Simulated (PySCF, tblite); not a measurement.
# GeH₅NSSi, a cluster model of a defect: infrared bands, NMR shifts, core binding energies and electronic excitations, part 2 of 2

tblite 0.8.0 and PySCF 2.14.0. Atoms count from 0, parts from 1. The steps go on from the part before.

### 6 TDDFT and polarisability: CAM-B3LYP/def2-SVPD

The job: settings as JSON, then the geometry in Å.

```
{"job": {"kind": "uv", "xc": "CAM-B3LYP", "basis": "def2-SVPD", "nstates": 6, "ntriplets": 2, "ip": true}, "charge": 0, "multiplicity": 1}
Ge    -1.230505     0.209181     0.845730
S      0.302946    -0.038705    -0.820714
Si     2.128210    -0.408436     0.225300
N     -2.608035     0.500732    -0.282379
H      1.860097    -0.432406     1.665433
H      3.035963     0.678962    -0.115693
H      2.613655    -1.702431    -0.234987
H     -3.557409     0.678847     0.007570
H     -2.544922     0.514256    -1.290259
```

Level: TDDFT CAM-B3LYP/def2-SVPD, vertical, gas phase, core orbitals frozen in the response.

What it wrote:

```text
coarse grid: 37624 points
cycle   1  E = -2822.0436180580  dE = -5.667e-01  |g| = 5.487e-01  |ddm| = 3.410e+00
cycle   2  E = -2822.0165353193  dE =  2.708e-02  |g| = 6.740e-01  |ddm| = 1.357e+00
cycle   3  E = -2822.1079907807  dE = -9.146e-02  |g| = 5.991e-02  |ddm| = 7.248e-01
cycle   4  E = -2822.1087092955  dE = -7.185e-04  |g| = 3.378e-02  |ddm| = 9.725e-02
cycle   5  E = -2822.1089743632  dE = -2.651e-04  |g| = 3.765e-03  |ddm| = 4.163e-02
cycle   6  E = -2822.1089812791  dE = -6.916e-06  |g| = 1.325e-03  |ddm| = 1.138e-02
final grid: 74568 points
cycle   7  E = -2822.1089492196  dE = -4.212e-07  |g| = 1.275e-03  |ddm| = 4.620e-03
cycle   8  E = -2822.1089491937  dE =  2.594e-08  |g| = 1.463e-03  |ddm| = 3.412e-03
cycle   9  E = -2822.1089497102  dE = -5.165e-07  |g| = 1.592e-04  |ddm| = 1.616e-03
cycle  10  E = -2822.1089497179  dE = -7.685e-09  |g| = 5.035e-05  |ddm| = 2.203e-04
cycle  11  E = -2822.1089497194  dE = -1.482e-09  |g| = 2.730e-05  |ddm| = 1.435e-04
cycle  12  E = -2822.1089497197  dE = -2.847e-10  |g| = 2.555e-06  |ddm| = 7.489e-05
converged SCF energy = -2822.1089497197

Static polarisability (au): isotropic 92.584, principal 69.182 85.722 122.848

Singlet excitations
state   eV       nm        f      main configurations
  1   4.2538    291.5   0.02519   H->L 0.99
  2   4.7703    259.9   0.03791   H-1->L 0.92
  3   5.7786    214.6   0.00483   H-1->L+1 0.88
  4   6.1938    200.2   0.47225   H->L+1 0.69, H-2->L 0.20
  5   6.2110    199.6   0.01171   H-1->L+2 0.89
  6   6.2633    198.0   0.05361   H-2->L 0.55, H->L+1 0.21, H->L+2 0.17

Triplet excitations (Tamm-Dancoff, eV): 3.1351 4.0041
Vertical ionisation energy (delta-SCF) = 9.0345 eV
Vertical electron affinity (delta-SCF) = -0.0559 eV
```

It took 2.3 min on 1 thread of Intel Xeon at 2.50GHz, shared host; peak memory 0.74 GiB.

Frontier orbitals and where they lie:

```csv
orbital,eV,atoms
HOMO−3,-10.43,"S1 49 %, Si2 20 %, Ge0 13 %"
HOMO−2,-9.94,"N3 57 %, Ge0 17 %, S1 10 %"
HOMO−1,-8.38,"S1 63 %, N3 14 %, Si2 9 %"
HOMO,-8.22,"Ge0 50 %, S1 37 %, N3 8 %"
LUMO,-0.63,"Ge0 66 %, S1 16 %, N3 14 %"
LUMO+1,0.60,"Ge0 44 %, S1 25 %, N3 8 %"
LUMO+2,0.95,"S1 32 %, Si2 24 %, Ge0 10 %"
```

With each of the 6 states as a Gaussian band of 0.4 eV half-width at 1/e, the curve within the window shown has maxima at 266 nm (ε 1,800), 200 nm (ε 22,000) L/(mol cm). Beyond the last state computed it falls off for lack of states. The curve at chosen wavelengths:

(nm, ε (L/mol/cm)): (189, 9605), (195, 18527), (201, 21664), (207, 16707), (213, 9141), (219, 3798), (225, 1315), (231, 526), (237, 499), (243, 799), (249, 1206), (255, 1554), (261, 1748), (267, 1784), (273, 1716), (279, 1604), (285, 1474), (291, 1325), (297, 1151), (303, 955), (309, 754), (315, 565), (321, 403), (327, 274), (333, 178), (339, 112)

Further results of this job:

```csv
property,computed
dipole moment (D),1.51
polarisability (Å³),13.72
HOMO–LUMO gap (eV),7.59
−ε(HOMO) (eV),8.22
```

### 7 NMR shieldings: BLYP/def2-TZVP

Same as in step 6 but for these lines:

```diff
@@ -1,2 +1,2 @@
-{"job": {"kind": "uv", "xc": "CAM-B3LYP", "basis": "def2-SVPD", "nstates": 6, "ntriplets": 2, "ip": true}, "charge": 0, "multiplicity": 1}
+{"job": {"kind": "nmr", "xc": "BLYP", "basis": "def2-TZVP", "pop": false, "grid": 1}, "charge": 0, "multiplicity": 1}
 Ge    -1.230505     0.209181     0.845730
```

Level: GIAO BLYP/def2-TZVP NMR shielding, non-relativistic, gas phase.

What it wrote:

```text
final grid: 37624 points
cycle   1  E = -2822.4413934391  dE = -4.120e-01  |g| = 1.061e+00  |ddm| = 2.395e+00
cycle   2  E = -2821.5041775314  dE =  9.372e-01  |g| = 2.227e+00  |ddm| = 1.965e+00
cycle   3  E = -2822.5166853859  dE = -1.013e+00  |g| = 5.319e-01  |ddm| = 1.757e+00
cycle   4  E = -2822.5877677694  dE = -7.108e-02  |g| = 1.167e-01  |ddm| = 4.490e-01
cycle   5  E = -2822.5879118201  dE = -1.441e-04  |g| = 9.978e-02  |ddm| = 2.224e-01
cycle   6  E = -2822.5911836803  dE = -3.272e-03  |g| = 2.681e-02  |ddm| = 1.273e-01
cycle   7  E = -2822.5914292921  dE = -2.456e-04  |g| = 4.560e-03  |ddm| = 2.968e-02
cycle   8  E = -2822.5914341919  dE = -4.900e-06  |g| = 1.717e-03  |ddm| = 5.916e-03
cycle   9  E = -2822.5914350885  dE = -8.966e-07  |g| = 4.300e-04  |ddm| = 1.918e-03
cycle  10  E = -2822.5914351441  dE = -5.553e-08  |g| = 7.250e-05  |ddm| = 4.506e-04
cycle  11  E = -2822.5914351454  dE = -1.309e-09  |g| = 3.743e-05  |ddm| = 9.933e-05
cycle  12  E = -2822.5914351457  dE = -3.256e-10  |g| = 1.058e-05  |ddm| = 3.933e-05
converged SCF energy = -2822.5914351457

GIAO shielding tensors (ppm)
atom      isotropic    diamagn.    paramagn.     s11        s22        s33       span
  0 Ge     798.959    2759.016   -1960.057    114.930   1048.376   1233.570   1118.639
  1 S      428.658    1058.372    -629.714    -92.386    619.008    759.352    851.739
  2 Si     366.200     879.321    -513.121    329.494    350.937    418.169     88.675
  3 N      106.852     311.748    -204.896    -68.588    190.678    198.466    267.054
  4 H       26.523      29.526      -3.003     23.515     25.316     30.739      7.225
  5 H       26.847      29.383      -2.536     23.011     24.933     32.597      9.586
  6 H       26.843      29.374      -2.531     23.020     24.946     32.563      9.543
  7 H       27.128      29.808      -2.680     22.691     24.890     33.802     11.111
  8 H       26.773      31.288      -4.514     22.594     22.672     35.054     12.460
```

Run time: 48 s. Hardware: 1 thread of Intel Xeon at 2.50GHz, shared host; peak memory 0.67 GiB.

In short: σ Ge0 799, S1 429, Si2 366.2, N3 106.9, H4 26.52, H8 26.77 ppm.

### 8 TDDFT and polarisability: B3LYP/def2-TZVPD

Same as in step 7 but for these lines:

```diff
@@ -1,2 +1,2 @@
-{"job": {"kind": "nmr", "xc": "BLYP", "basis": "def2-TZVP", "pop": false, "grid": 1}, "charge": 0, "multiplicity": 1}
+{"job": {"kind": "uv", "xc": "B3LYP", "basis": "def2-TZVPD", "nstates": 1, "ntriplets": 4, "tda": true, "scf": {"guess": "huckel"}}, "charge": 0, "multiplicity": 1}
 Ge    -1.230505     0.209181     0.845730
```

Level: TDA B3LYP/def2-TZVPD, vertical, gas phase, core orbitals frozen in the response.

What it wrote:

```text
final grid: 74568 points
cycle   1  E = -2821.9642718643  dE = -2.216e-01  |g| = 1.581e+00  |ddm| = 2.990e+00
cycle   2  E = -2820.9671445313  dE =  9.971e-01  |g| = 2.442e+00  |ddm| = 3.223e+00
cycle   3  E = -2822.5800827197  dE = -1.613e+00  |g| = 5.037e-01  |ddm| = 1.962e+00
cycle   4  E = -2822.6290972360  dE = -4.901e-02  |g| = 3.019e-01  |ddm| = 5.961e-01
cycle   5  E = -2822.6498522858  dE = -2.076e-02  |g| = 6.757e-02  |ddm| = 2.092e-01
cycle   6  E = -2822.6508650505  dE = -1.013e-03  |g| = 1.909e-02  |ddm| = 8.203e-02
cycle   7  E = -2822.6509561985  dE = -9.115e-05  |g| = 5.117e-03  |ddm| = 1.960e-02
cycle   8  E = -2822.6509632443  dE = -7.046e-06  |g| = 1.343e-03  |ddm| = 4.837e-03
cycle   9  E = -2822.6509637133  dE = -4.690e-07  |g| = 4.631e-04  |ddm| = 1.489e-03
cycle  10  E = -2822.6509637611  dE = -4.780e-08  |g| = 8.313e-05  |ddm| = 4.954e-04
cycle  11  E = -2822.6509637626  dE = -1.497e-09  |g| = 3.563e-05  |ddm| = 1.077e-04
cycle  12  E = -2822.6509637629  dE = -2.810e-10  |g| = 6.820e-06  |ddm| = 3.100e-05
converged SCF energy = -2822.6509637629

Static polarisability (au): isotropic 95.928, principal 71.021 88.838 127.924

Singlet excitations
state   eV       nm        f      main configurations
  1   4.2314    293.0   0.02826   H->L 0.97

Triplet excitations (Tamm-Dancoff, eV): 3.1651 3.6437 4.5917 4.7164
```

Run time: 52 s. Hardware: 1 thread of Intel Xeon at 2.50GHz, shared host; peak memory 0.87 GiB.

In short: HOMO -6.81 eV, LUMO -1.86 eV; lowest singlet 4.23 eV.

### 9 NMR shieldings: B97-2/cc-pVDZ

Same as in step 8 but for these lines:

```diff
@@ -1,2 +1,2 @@
-{"job": {"kind": "uv", "xc": "B3LYP", "basis": "def2-TZVPD", "nstates": 1, "ntriplets": 4, "tda": true, "scf": {"guess": "huckel"}}, "charge": 0, "multiplicity": 1}
+{"job": {"kind": "nmr", "xc": "B97-2", "basis": "cc-pVDZ", "pop": false, "scf": {"guess": "1e", "max_cycle": 89}}, "charge": 0, "multiplicity": 1}
 Ge    -1.230505     0.209181     0.845730
```

With the program's defaults for keys left out, this is: GIAO B97-2/cc-pVDZ NMR shielding, non-relativistic, gas phase.

What it wrote:

```text
final grid: 74568 points
cycle   1  E = -2685.2293080473  dE =  1.038e+02  |g| = 1.159e+01  |ddm| = 1.447e+02
cycle   2  E = -2670.8281729135  dE =  1.440e+01  |g| = 6.747e+00  |ddm| = 1.413e+02
cycle   3  E = -2682.1022557548  dE = -1.127e+01  |g| = 9.693e+00  |ddm| = 1.234e+02
cycle   4  E = -2797.2876055591  dE = -1.152e+02  |g| = 6.335e+00  |ddm| = 7.861e+01
cycle   5  E = -2819.5155909392  dE = -2.223e+01  |g| = 2.942e+00  |ddm| = 2.771e+01
cycle   6  E = -2819.7877813831  dE = -2.722e-01  |g| = 3.003e+00  |ddm| = 1.415e+01
cycle   7  E = -2822.8297523012  dE = -3.042e+00  |g| = 9.177e-01  |ddm| = 7.012e+00
cycle   8  E = -2822.9277603325  dE = -9.801e-02  |g| = 5.388e-01  |ddm| = 3.425e+00
cycle   9  E = -2823.0057859382  dE = -7.803e-02  |g| = 2.778e-01  |ddm| = 1.460e+00
cycle  10  E = -2823.0336485773  dE = -2.786e-02  |g| = 7.913e-02  |ddm| = 6.275e-01
cycle  11  E = -2823.0354743531  dE = -1.826e-03  |g| = 3.554e-02  |ddm| = 3.275e-01
cycle  12  E = -2823.0358576282  dE = -3.833e-04  |g| = 4.801e-03  |ddm| = 1.183e-01
cycle  13  E = -2823.0358640758  dE = -6.448e-06  |g| = 1.460e-03  |ddm| = 1.540e-02
cycle  14  E = -2823.0358646294  dE = -5.536e-07  |g| = 4.630e-04  |ddm| = 2.557e-03
cycle  15  E = -2823.0358646978  dE = -6.840e-08  |g| = 9.264e-05  |ddm| = 1.055e-03
cycle  16  E = -2823.0358647005  dE = -2.736e-09  |g| = 3.140e-05  |ddm| = 2.278e-04
cycle  17  E = -2823.0358647008  dE = -2.819e-10  |g| = 4.431e-06  |ddm| = 6.934e-05
converged SCF energy = -2823.0358647008

GIAO shielding tensors (ppm)
atom      isotropic    diamagn.    paramagn.     s11        s22        s33       span
  0 Ge    1110.277    2756.400   -1646.123    486.341   1346.748   1497.744   1011.403
  1 S      571.187    1061.101    -489.914    119.968    728.849    864.745    744.777
  2 Si     471.219     881.249    -410.029    445.236    457.722    510.700     65.464
  3 N      126.140     311.099    -184.959    -44.075    210.898    211.597    255.672
  4 H       26.902      29.877      -2.974     23.495     25.799     31.412      7.916
  5 H       27.074      29.408      -2.333     22.859     24.997     33.367     10.509
  6 H       27.068      29.397      -2.329     22.866     24.998     33.341     10.475
  7 H       26.622      29.815      -3.193     22.258     23.737     33.871     11.614
  8 H       26.499      31.653      -5.153     21.637     22.290     35.572     13.936
```

Wall time 22 s (1 thread of Intel Xeon at 2.50GHz, shared host); peak memory 0.55 GiB.

Despite a poor start guess, the SCF converged in 17 cycles.

In short: σ Ge0 1110, S1 571, Si2 471.2, N3 126.1, H8 26.50, H7 26.62 ppm.

### 10 Side by side: NMR shifts

Shifts (ppm), means over like atoms, with basis size and wall time:

```csv
run,H8,H7,H4,H5,Si2,N3,functions,time
PBE0/pcSseg-1,5.46,5.30,5.09,4.91,-59.1,154.7,131,32 s
BLYP/def2-TZVP,5.32,4.96,5.57,5.25,-70.8,157.9,183,48 s
B97-2/cc-pVDZ,5.36,5.24,4.96,4.79,-52.8,146.4,102,22 s
```

### 11 Run by run: electronic excitations

Excitations and ground-state properties, with basis size and wall time:

```csv
run,lowest singlet (eV),brightest (eV),f,gap (eV),α (Å³),μ (D),functions,time
CAM-B3LYP/def2-SVPD,4.25,6.19,0.472,7.59,13.72,1.51,149,2.3 min
B3LYP/def2-TZVPD,4.23,4.23,0.028,4.95,14.21,1.49,225,52 s
```

### 12 Summary of results

What follows sums up all 2 parts.

| quantity | value |
| --- | --- |
| strongest single infrared mode (GFN2-xTB) | 779 cm⁻¹ |
| ¹H shifts against TMS (PBE0/pcSseg-1, means over atoms taken as alike) | 5.46, 5.30, 5.09, 4.91 ppm |
| ⁷³Ge shifts against GeMe4 (PBE0/pcSseg-1) | 480 ppm |
| ³³S shifts against CS2 (PBE0/pcSseg-1) | -16 ppm |
| ²⁹Si shifts against TMS (PBE0/pcSseg-1) | -59.1 ppm |
| ¹⁵N shifts against NH3 (PBE0/pcSseg-1) | 154.7 ppm |
| S2p binding energies, SCAN/pcX-2 | S1 168.40 eV |
| Si2p binding energies, SCAN/pcX-2 | Si2 107.13 eV |
| N1s binding energies, SCAN/pcX-2 | N3 404.48 eV |
| lowest singlet (CAM-B3LYP/def2-SVPD) | 4.25 eV (291 nm), f = 0.025 |
| brightest single state of those computed | state 4, 6.19 eV, f = 0.472 |
| lowest triplet | 3.14 eV |
| vertical ionisation energy (ΔSCF) | 9.03 eV |
| vertical electron affinity (ΔSCF) | -0.06 eV (unbound: the value hangs on the basis) |
| range of the shift of Si2 | -70.8 to -52.8 ppm |
| range of the lowest singlet | 4.23 to 4.25 eV |

What this shows: No mode is imaginary at GFN2-xTB; the softest lies at 22 cm⁻¹. At PBE0/pcSseg-1: The largest span, 1164 ppm, is at Ge0, where the paramagnetic term is -1905 ppm. The first singlet state (HOMO→LUMO 0.99) lies at 4.25 eV and is weak; of the 6 states computed, the strongest absorption comes from state 4 at 6.19 eV. The lowest triplet lies 1.12 eV below the lowest singlet (triplets in Tamm-Dancoff, singlets in full TDDFT). The orbital energy would give 8.22 eV for ionisation, ΔSCF gives 9.03 eV. Among the atoms with a shift in every run: In ppm, Si2 moves most: its shift spreads over 18.0 ppm, from -70.8 (BLYP/def2-TZVP) to -52.8 (B97-2/cc-pVDZ). The lowest singlet runs from 4.23 eV (B3LYP/def2-TZVPD) to 4.25 eV (CAM-B3LYP/def2-SVPD), while the orbital gap spans 4.95 to 7.59 eV. The lowest state need not be the same one in every run. The runs solved for a few states only, so the brightest column depends on that window. Spin-orbit coupling is left out, which matters for shieldings and couplings at and beside the heavy atoms.
